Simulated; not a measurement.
# Ta4N: a trial structure relaxed, part 2 of 3

The task: take a trial cell of Ta4N to zero force and stress.

DFT PBE, scalar-relativistic, plane waves, PAW. Earlier steps stand in the parts before.

**4. A loose first relaxation**

input.yaml reads:

```yaml
crystal:
  lattice:
    - [4.16362695, 0.0, 0.0]
    - [0.0, 4.16362695, 0.0]
    - [0.0, 0.0, 4.16362695]
  atoms:
    - { symbol: Ta, position: [0.5, 0.5, 0.5] }
    - { symbol: Ta, position: [0.0, 0.5, 0.5] }
    - { symbol: Ta, position: [0.5, 0.0, 0.5] }
    - { symbol: Ta, position: [0.5, 0.5, 0.0] }
    - { symbol: "N", position: [0.0, 0.0, 0.0] }
basis:
  ecutwfc: 420
kpoints:
  mp_grid: { grid: [4, 4, 4] }
hamiltonian:
  xc: pbe
scf:
  occupations: { method: gaussian, width: 0.1 }
  lower_state_search: "off"
output:
  forces: true
  stress: true
  eigenvalues: true
relax:
  adjacent_minimum: "off"
  f_tol: 0.04
  max_steps: 70
  cell: { stress_tol: 0.4 }
```

Started as:

```bash
$ dft run input.yaml --threads 1 --pin off --max-ram 2560MiB --backend cpu --events-out ev --progress --plain --runs-dir out
```

The program printed:

```text
Warning: RAYON_NUM_THREADS=1 ignored (pool sized by the plan → 1); use --threads N
Engine: dft, x86_64-unknown-linux-gnu
Pseudopotentials: kind: paw
Pseudopotential: Ta, paw, valence charge 13, recommended cutoff 420 eV (normal), Ta.paw
Pseudopotential: N, paw, valence charge 5, recommended cutoff 420 eV (normal), N.paw
Functional definition: PBE
  parameter kappa = 0.804
  parameter beta = 0.06672455060314922
  exchange = pbe_x(kappa = kappa, mu = beta*pi^2/3)
  correlation = pbe_c(beta = beta)
Crystal: 5 atoms, lattice volume = 72.180 Å³
Basis set: ecut = 420 eV, 1365 PW (Γ), exchange–correlation on 60×60×60 points (8 copies of the dense FFT grid, shifted against one another)
Bands: 35, of which v1, the nominal top of the filled ones, is band 29 counted from 1 (28 counted from 0)
Symmetry: 48 space group operations
Space group: Pm-3m (ITA 221), of the structure as read, at distance tolerance 4.2e-5 Å
k-points: 10 of 64
Non-local potential: Ta, projectors of the file, l = 0: 3, l = 1: 2, l = 2: 2, l = 3: 1
Non-local potential: N, projectors of the file, l = 0: 2, l = 1: 2, l = 2: 1
PAW form: soft (Blöchl's): semilocal exchange-correlation on the pseudo side does not see the compensation charge
PAW one-centre angular grid: Ta, 590 points (default); XC on 64 Gauss nodes
PAW one-centre angular grid: N, 110 points (default); XC on 64 Gauss nodes
Initial density: superposition of atomic densities (neutral atoms: chi_scale 0, normalization atom), corrected by the library's trained network
Initial wavefunctions: pseudopotential atomic-orbital guess
Functional: x = pbe(κ = 0.804, μ = 0.2195149727645171), c = pbe(β = 0.06672455060314922)
SCF iter   1: F=—  HF=-40088.466442 eV  |F-HF|=—  |Δ(HF+E_count)|=         —  Δρ=4.37e-2  dr2=1.26e0  ethr=1.77e-3  ⟨swp⟩=6.2  Hψ=1459  notcnv=0
preconditioner: auto → Resta (q_TF=auto, 2.623 Å⁻¹)  ε∞=13.7  [insulator: Δε(μ)=0.148 eV  Ē_g=6.140 eV  σ=0.100 eV  W_gap=0.64  n_scr=26 (ndim 8)  ℏωp=21.9 eV  f_vac=0.000  D(μ)=2.47/eV (n_scr^D=18)  ε∞_Penn≈13.7]
SCF iter   2: F=—  HF=-40088.264511 eV  |F-HF|=—  |Δ(HF+E_count)|=   2.02e-1  Δρ=2.49e-2  dr2=3.98e-1  ethr=1.77e-3  ⟨swp⟩=1.7  Hψ=446  notcnv=0  defer=1
SCF iter   3: F=—  HF=-40088.177951 eV  |F-HF|=—  |Δ(HF+E_count)|=   8.66e-2  Δρ=2.25e-3  dr2=4.61e-3  ethr=6.98e-4  ⟨swp⟩=2.3  Hψ=503  notcnv=0  defer=9
SCF iter   4: F=—  HF=-40088.177123 eV  |F-HF|=—  |Δ(HF+E_count)|=   8.28e-4  Δρ=7.86e-4  dr2=3.51e-4  ethr=8.09e-6  ⟨swp⟩=2.1  Hψ=547  notcnv=0  defer=11
SCF iter   5: F=—  HF=-40088.177103 eV  |F-HF|=—  |Δ(HF+E_count)|=   2.06e-5  Δρ=1.38e-4  dr2=9.27e-6  ethr=6.15e-7  ⟨swp⟩=2.0  Hψ=452  notcnv=0  defer=11
SCF iter   6: F=—  HF=-40088.177273 eV  |F-HF|=—  |Δ(HF+E_count)|=   1.70e-4  Δρ=2.84e-5  dr2=4.23e-7  ethr=1.63e-8  ⟨swp⟩=2.6  Hψ=579  notcnv=0  defer=11
SCF iter   7: F=-40088.177273 eV  HF=-40088.177273 eV  |F-HF|=1.26e-9  |Δ(HF+E_count)|=   8.96e-8  Δρ=5.03e-6  dr2=1.27e-8  ethr=1.75e-10  ⟨swp⟩=10.3  Hψ=1417  notcnv=0
SCF 1 converged in 7 iterations: F = -40088.177273 eV  dr2 = 1.27e-8
relax step   1: F+E_penalty+E_count = -40088.17727268 eV  Δ(F+E_penalty+E_count) = +0.000e0 eV  max|allowed force component| = 2.672e-29 eV/Å  Δτ_max = 0.0000 Å  P = +128.369 GPa  Ω = 72.180 Å³  (7 SCF iters, dr2 threshold 1.00e-7 eV, accepted)
Crystal: 5 atoms, lattice volume = 83.259 Å³
Basis set: ecut = 420 eV, 1647 PW (Γ), exchange–correlation on 60×60×60 points (8 copies of the dense FFT grid, shifted against one another)
Initial density: handed on by an earlier stage of this run
Initial wavefunctions: those handed on with the density
SCF iter   1: F=—  HF=-40095.509825 eV  |F-HF|=—  |Δ(HF+E_count)|=         —  Δρ=5.16e-2  dr2=6.16e0  ethr=3.10e-3  ⟨swp⟩=8.1  Hψ=1573  notcnv=0
preconditioner: auto → Resta (q_TF=auto, 2.561 Å⁻¹)  ε∞=15.4  [insulator: Δε(μ)=0.152 eV  Ē_g=5.365 eV  σ=0.100 eV  W_gap=0.55  n_scr=26 (ndim 8)  ℏωp=20.3 eV  f_vac=0.000  D(μ)=3.20/eV (n_scr^D=26)  ε∞_Penn≈15.4]
SCF iter   2: F=—  HF=-40094.857168 eV  |F-HF|=—  |Δ(HF+E_count)|=   6.53e-1  Δρ=2.64e-2  dr2=1.85e0  ethr=3.10e-3  ⟨swp⟩=2.2  Hψ=542  notcnv=0  defer=5
SCF iter   3: F=—  HF=-40094.546892 eV  |F-HF|=—  |Δ(HF+E_count)|=   3.10e-1  Δρ=4.26e-3  dr2=3.86e-2  ethr=3.10e-3  ⟨swp⟩=2.2  Hψ=487  notcnv=0  defer=5
SCF iter   4: F=—  HF=-40094.537223 eV  |F-HF|=—  |Δ(HF+E_count)|=   9.67e-3  Δρ=9.61e-4  dr2=7.73e-4  ethr=6.77e-5  ⟨swp⟩=2.2  Hψ=525  notcnv=0  defer=12
SCF iter   5: F=—  HF=-40094.537178 eV  |F-HF|=—  |Δ(HF+E_count)|=   4.53e-5  Δρ=2.04e-4  dr2=3.22e-5  ethr=1.36e-6  ⟨swp⟩=2.0  Hψ=446  notcnv=0  defer=12
SCF iter   6: F=—  HF=-40094.537249 eV  |F-HF|=—  |Δ(HF+E_count)|=   7.07e-5  Δρ=3.77e-5  dr2=1.01e-6  ethr=5.65e-8  ⟨swp⟩=2.1  Hψ=467  notcnv=0  defer=12
SCF iter   7: F=-40094.537249 eV  HF=-40094.537249 eV  |F-HF|=2.62e-10  |Δ(HF+E_count)|=   2.98e-7  Δρ=6.48e-6  dr2=3.01e-8  ethr=8.77e-10  ⟨swp⟩=9.7  Hψ=1597  notcnv=0
SCF 2 converged in 7 iterations: F = -40094.537249 eV  dr2 = 3.01e-8
relax step   2: F+E_penalty+E_count = -40094.53724907 eV  Δ(F+E_penalty+E_count) = -6.360e0 eV  max|allowed force component| = 1.056e-29 eV/Å  Δτ_max = 0.0000 Å  P = +62.982 GPa  Ω = 83.259 Å³  energy of the carried Pulay correction = -1.439e-2 eV  (7 SCF iters, dr2 threshold 5.00e-7 eV, accepted)
Crystal: 5 atoms, lattice volume = 95.223 Å³
Basis set: ecut = 420 eV, 1863 PW (Γ), exchange–correlation on 60×60×60 points (8 copies of the dense FFT grid, shifted against one another)
SCF iter   1: F=—  HF=-40098.459560 eV  |F-HF|=—  |Δ(HF+E_count)|=         —  Δρ=4.66e-2  dr2=5.67e0  ethr=3.10e-3  ⟨swp⟩=9.2  Hψ=1631  notcnv=0
preconditioner: auto → Resta (q_TF=auto, 2.505 Å⁻¹)  ε∞=16.5  [insulator: Δε(μ)=0.223 eV  Ē_g=4.828 eV  σ=0.100 eV  W_gap=0.68  n_scr=26 (ndim 8)  ℏωp=19.0 eV  f_vac=0.000  D(μ)=3.83/eV (n_scr^D=26)  ε∞_Penn≈16.5]
SCF iter   2: F=—  HF=-40097.954116 eV  |F-HF|=—  |Δ(HF+E_count)|=   5.05e-1  Δρ=2.42e-2  dr2=1.72e0  ethr=3.10e-3  ⟨swp⟩=2.0  Hψ=484  notcnv=0  defer=1
SCF iter   3: F=—  HF=-40097.710738 eV  |F-HF|=—  |Δ(HF+E_count)|=   2.43e-1  Δρ=2.90e-3  dr2=1.76e-2  ethr=3.02e-3  ⟨swp⟩=2.7  Hψ=515  notcnv=0  defer=4
SCF iter   4: F=—  HF=-40097.705855 eV  |F-HF|=—  |Δ(HF+E_count)|=   4.88e-3  Δρ=9.33e-4  dr2=1.09e-3  ethr=3.09e-5  ⟨swp⟩=2.2  Hψ=545  notcnv=0  defer=10
SCF iter   5: F=—  HF=-40097.705739 eV  |F-HF|=—  |Δ(HF+E_count)|=   1.16e-4  Δρ=1.78e-4  dr2=2.28e-5  ethr=1.92e-6  ⟨swp⟩=2.1  Hψ=479  notcnv=0  defer=9
SCF iter   6: F=—  HF=-40097.705373 eV  |F-HF|=—  |Δ(HF+E_count)|=   3.67e-4  Δρ=4.93e-5  dr2=2.72e-6  ethr=4.00e-8  ⟨swp⟩=2.3  Hψ=497  notcnv=0  defer=10
SCF iter   7: F=-40097.705373 eV  HF=-40097.705373 eV  |F-HF|=1.42e-8  |Δ(HF+E_count)|=   2.05e-7  Δρ=7.31e-6  dr2=5.05e-8  ethr=8.77e-10  ⟨swp⟩=10.2  Hψ=1534  notcnv=0
SCF 3 converged in 7 iterations: F = -40097.705373 eV  dr2 = 5.05e-8
relax step   3: F+E_penalty+E_count = -40097.70537281 eV  Δ(F+E_penalty+E_count) = -3.168e0 eV  max|allowed force component| = 1.595e-29 eV/Å  Δτ_max = 0.0000 Å  P = +26.165 GPa  Ω = 95.223 Å³  energy of the carried Pulay correction = -2.781e-2 eV  (7 SCF iters, dr2 threshold 5.00e-7 eV, accepted)
[... 13 lines left out ...]
relax step   4: F+E_penalty+E_count = -40098.87594421 eV  Δ(F+E_penalty+E_count) = -1.171e0 eV  max|allowed force component| = 1.628e-29 eV/Å  Δτ_max = 0.0000 Å  P = +4.308 GPa  Ω = 108.849 Å³  energy of the carried Pulay correction = -4.097e-2 eV  (8 SCF iters, dr2 threshold 5.00e-7 eV, accepted)
[... 14 lines left out ...]
relax step   5: F+E_penalty+E_count = -40098.92585443 eV  Δ(F+E_penalty+E_count) = -4.991e-2 eV  max|allowed force component| = 9.407e-30 eV/Å  Δτ_max = 0.0000 Å  P = -0.053 GPa  Ω = 112.976 Å³  energy of the carried Pulay correction = -4.459e-2 eV  (7 SCF iters, dr2 threshold 5.00e-7 eV, accepted)
[... 13 lines left out ...]
relax step   6: F+E_penalty+E_count = -40099.13942305 eV  Δ(F+E_penalty+E_count) = -2.136e-1 eV  max|allowed force component| = 1.304e-29 eV/Å  Δτ_max = 0.0000 Å  P = +1.549 GPa  Ω = 112.976 Å³  stress off target by 1.55e0 GPa  SCF on the basis re-selected at this cell (its energy is not comparable with the rows above)  (7 SCF iters)
[... 12 lines left out ...]
relax step   7: F+E_penalty+E_count = -40099.14645668 eV  Δ(F+E_penalty+E_count) = -7.034e-3 eV  max|allowed force component| = 5.401e-29 eV/Å  Δτ_max = 0.0000 Å  P = +0.074 GPa  Ω = 114.619 Å³  energy of the carried Pulay correction = -1.222e-3 eV  (6 SCF iters, dr2 threshold 5.00e-7 eV, accepted)
iter 1 solved again at ethr=4.01e-7 eV; its pass at ethr=3.10e-3 eV (dr2=2.28e-4 eV) is discarded
SCF iter   1: F=—  HF=-40099.147828 eV  |F-HF|=—  |Δ(HF+E_count)|=         —  Δρ=4.69e-5  dr2=1.05e-6  ethr=4.01e-7  ⟨swp⟩=2.9  Hψ=2192  notcnv=0
preconditioner: auto → Kerker (q_TF=auto, 2.428 Å⁻¹)  [metal: Δε(μ)=0.062 eV  Ē_g=4.094 eV  σ=0.100 eV  W_gap=0.33  n_scr=26 (ndim 8)  ℏωp=17.3 eV  f_vac=0.000  D(μ)=6.69/eV (n_scr^D=80)]
SCF iter   2: F=—  HF=-40099.147853 eV  |F-HF|=—  |Δ(HF+E_count)|=   2.45e-5  Δρ=2.29e-5  dr2=1.71e-7  ethr=1.84e-9  ⟨swp⟩=2.0  Hψ=413  notcnv=0
SCF iter   3: F=—  HF=-40099.147853 eV  |F-HF|=—  |Δ(HF+E_count)|=   3.10e-7  Δρ=2.91e-6  dr2=6.20e-9  ethr=3.00e-10  ⟨swp⟩=2.0  Hψ=458  notcnv=0
iter 4 did not close the SCF: its close was put off for the readings that it lacked (scf_convergence_deferred on its scf_iter line)
SCF iter   4: F=-40099.147853 eV  HF=-40099.147853 eV  |F-HF|=2.33e-10  |Δ(HF+E_count)|=   5.25e-9  Δρ=6.43e-7  dr2=6.94e-10  ethr=1.09e-11  ⟨swp⟩=2.0  Hψ=467  notcnv=0
iter 5 did not close the SCF: its close was put off for the readings that it lacked (scf_convergence_deferred on its scf_iter line)
SCF iter   5: F=-40099.147853 eV  HF=-40099.147853 eV  |F-HF|=0.00e0  |Δ(HF+E_count)|=  7.28e-12  Δρ=2.56e-7  dr2=1.24e-10  ethr=1.22e-12  ⟨swp⟩=2.1  Hψ=457  notcnv=0
SCF iter   6: F=-40099.147853 eV  HF=-40099.147853 eV  |F-HF|=3.64e-11  |Δ(HF+E_count)|=  5.82e-11  Δρ=4.72e-8  dr2=4.00e-12  ethr=1.00e-12  ⟨swp⟩=2.3  Hψ=871  notcnv=0
SCF 8 converged in 6 iterations: F = -40099.147853 eV  dr2 = 4.00e-12
relax step   8: F+E_penalty+E_count = -40099.14785329 eV  Δ(F+E_penalty+E_count) = -1.397e-3 eV  max|allowed force component| = 3.600e-29 eV/Å  Δτ_max = 0.0000 Å  P = +0.075 GPa  Ω = 114.619 Å³  stress off target by 7.47e-2 GPa  SCF on the basis re-selected at this cell (its energy is not comparable with the rows above)  (6 SCF iters)
basis re-selected at this cell: Δ(F+E_penalty+E_count) = -1.397e-3 eV, ΔP = +0.001 GPa vs the last step (what re-selecting the basis moved, of the pressure what is left beyond the Pulay correction that the steps carried, after the strain that the cell walked since its last selection, with what the two solves' SCF thresholds leave and, on support functions, any second-order correction that the steps lacked; it is no measure of the basis error at this ecutwfc). This SCF's stress stands 7.47e-2 GPa from its target on what of the cell is left free (relax.cell.stress_tol is 4.00e-1 GPa) and its largest allowed force component is 3.60e-29 eV/Å (relax.f_tol is 4.00e-2 eV/Å): within both
SCF converged after 6 iterations
Free energy (F): -40099.147853 eV
Harris-Foulkes:  -40099.147853 eV  (|F-HF|=3.64e-11)
Internal energy: -40099.114388 eV  (E = F + TS)
E sigma→0 (E₀):  -40099.131120 eV
Entropy (-TS):   -0.033466 eV (-6.693 meV/atom)
Fermi energy:    11.082133 eV
--- Per-component energies (eV) ---
  E_band       = -809.618807
  E_kinetic    = 1574.764407
  E_local      = -4233.988058  (includes V_loc(G=0)·N_el)
  E_nonlocal   = 113.314808
  E_hartree    = 1541.793868
  E_xc         = -923.014255
  E_vxc        = -877.912887  (∫ρ·V_xc dr)
  E_paw        = -33713.081273  (= ΣΔE_a)
  E_vpaw       = -469.385547  (= ΣTr[D̂ρ^β])
  E_aug_tail   = 0.000730  (compensation charges beyond the density's cutoff)
  E_ewald      = -4458.904615
  E_smearing   = -0.033466  (= −TS)
  E_closure    = 0.000000  (closes the sum)
  Σ components = -40099.147853   (vs F -40099.147853, Δ=0.00e0)
--- Forces (eV/Å), atoms counted from 1 ---
  atom   1  Ta     0.00000000    -0.00000000     0.00000000
  atom   2  Ta     0.00000000     0.00000000    -0.00000000
  atom   3  Ta    -0.00000000    -0.00000000     0.00000000
  atom   4  Ta    -0.00000000     0.00000000     0.00000000
  atom   5  N      0.00000000     0.00000000    -0.00000000
  max |Σ_I F_I| component: 9.35e-29 eV/Å
--- Stress (GPa, compression-positive) ---
        0.074704      -0.000000      -0.000000
       -0.000000       0.074704       0.000000
       -0.000000       0.000000       0.074704
  P = ⅓ Tr σ = 0.0747 GPa (0.747 kbar)
--- Band table (eV; the first three rows and the last of 10) ---
  k-point 0: bands = ["-57.2861", "-57.2365", "-57.2365", "-55.2443", "-24.6269", "-24.6269", "-24.6269", "-23.7346", "-23.7346", "-23.7346", "-23.7216", "-23.7216", "-23.7216", "-21.1875", "-21.1875", "-21.1875", "-1.0263", "5.1559", "7.1323", "7.1323", "7.1323", "7.6035", "7.6035", "9.6260", "9.8962", "9.8962", "9.8962", "9.9254", "9.9254", "12.5410", "12.5410", "12.5410", "14.2942", "14.3274", "14.3274"]
  k-point 1: bands = ["-57.2784", "-57.2383", "-57.2366", "-55.2518", "-24.6162", "-24.6162", "-24.3076", "-23.7402", "-23.7402", "-23.7353", "-23.7262", "-23.7262", "-23.7244", "-21.6266", "-21.1929", "-21.1929", "-0.9950", "5.4713", "7.1866", "7.5421", "7.5421", "7.6819", "8.3229", "8.9644", "9.8671", "9.8671", "10.1168", "10.2932", "10.9796", "12.3288", "12.3735", "12.3735", "12.8237", "12.8237", "12.9736"]
  k-point 2: bands = ["-57.2698", "-57.2409", "-57.2365", "-55.2593", "-24.6052", "-24.6052", "-23.8077", "-23.7610", "-23.7489", "-23.7489", "-23.7359", "-23.7279", "-23.7279", "-22.2095", "-21.1982", "-21.1982", "-0.9636", "5.6821", "7.2435", "7.7557", "8.0646", "8.0646", "8.6985", "9.1926", "10.2130", "10.2130", "10.7377", "10.8187", "10.8187", "10.9922", "11.9840", "12.1243", "12.3625", "12.4268", "13.0936"]
  k-point 9: bands = ["-57.2409", "-57.2409", "-57.2409", "-55.2901", "-23.8362", "-23.8185", "-23.8185", "-23.8185", "-23.7225", "-23.7225", "-23.6806", "-23.6806", "-23.6806", "-22.2715", "-22.2715", "-22.2715", "-0.9383", "8.5235", "8.5235", "8.5235", "9.0172", "9.0172", "9.0172", "10.5335", "10.6660", "10.9768", "10.9768", "10.9768", "11.4679", "11.4679", "11.4679", "12.5290", "12.5290", "12.5290", "12.9564"]
--- Relaxed structure (6 steps of the walk, 6 accepted, 2 SCFs on fresh bases) ---
  F+E_penalty+E_count = -40099.14785329 eV   max|allowed force component| = 3.600e-29 eV/Å   (the final SCF, on the basis selected at the relaxed cell)
  cell:  # Å, volume = 114.6195 Å³
    - [4.857574841545418, 3.861890773901489e-34, 1.4765462906968809e-33]
    - [2.4405143514032004e-33, 4.857574841545418, 0.0]
    - [1.4765462906968809e-33, 0.0, 4.857574841545418]
  atoms:
    - { symbol: Ta, position: [0.49999999999999994, 0.49999999999999994, 0.49999999999999994] }
    - { symbol: Ta, position: [-7.1070514909801336e-37, 0.49999999999999994, 0.49999999999999994] }
    - { symbol: Ta, position: [0.49999999999999994, -6.022924995198019e-38, 0.49999999999999994] }
    - { symbol: Ta, position: [0.49999999999999994, 0.49999999999999994, -4.818339994127541e-38] }
    - { symbol: N, position: [3.8667178453508897e-36, 6.022924993935406e-38, 1.9273359977038413e-37] }
```

Run time: 17 s. Hardware: 1 thread of Intel Xeon Platinum 8259CL at 2.50GHz (Skylake/Cascade Lake), shared host; peak memory 0.44 GiB.

The steps of the relaxation:

```csv
step,energy from step 1 (eV/cell),largest force component (eV/Å),pressure (GPa),volume (Å³)
1,0.0000,0.0000,128.37,72.18
2,-6.3600,0.0000,62.98,83.26
3,-9.5281,0.0000,26.17,95.22
4,-10.6987,0.0000,4.31,108.85
5,-10.7486,0.0000,-0.05,112.98
6,-10.9621,0.0000,1.55,112.98
7,-10.9692,0.0000,0.07,114.62
8,-10.9706,0.0000,0.07,114.62
```

Step 1 is the start. Steps 6, 8 each repeat the geometry before them on a plane-wave basis chosen anew, so the energy can jump there without any move.

|  | before | after | change |
| --- | --- | --- | --- |
| a (Å) | 4.164 | 4.858 | +16.7 % |
| b (Å) | 4.164 | 4.858 | +16.7 % |
| c (Å) | 4.164 | 4.858 | +16.7 % |
| volume (Å³/atom) | 14.44 | 22.92 | +58.8 % |
| shortest distance (Å) | 2.082 | 2.429 | +16.7 % |
| space group (0.01 Å) | Pm-3m | Pm-3m | same |

Forces and stress were held to the start's 48 operations: a distortion of lower symmetry was not tested.

(Part 2 of 3 ends here.)
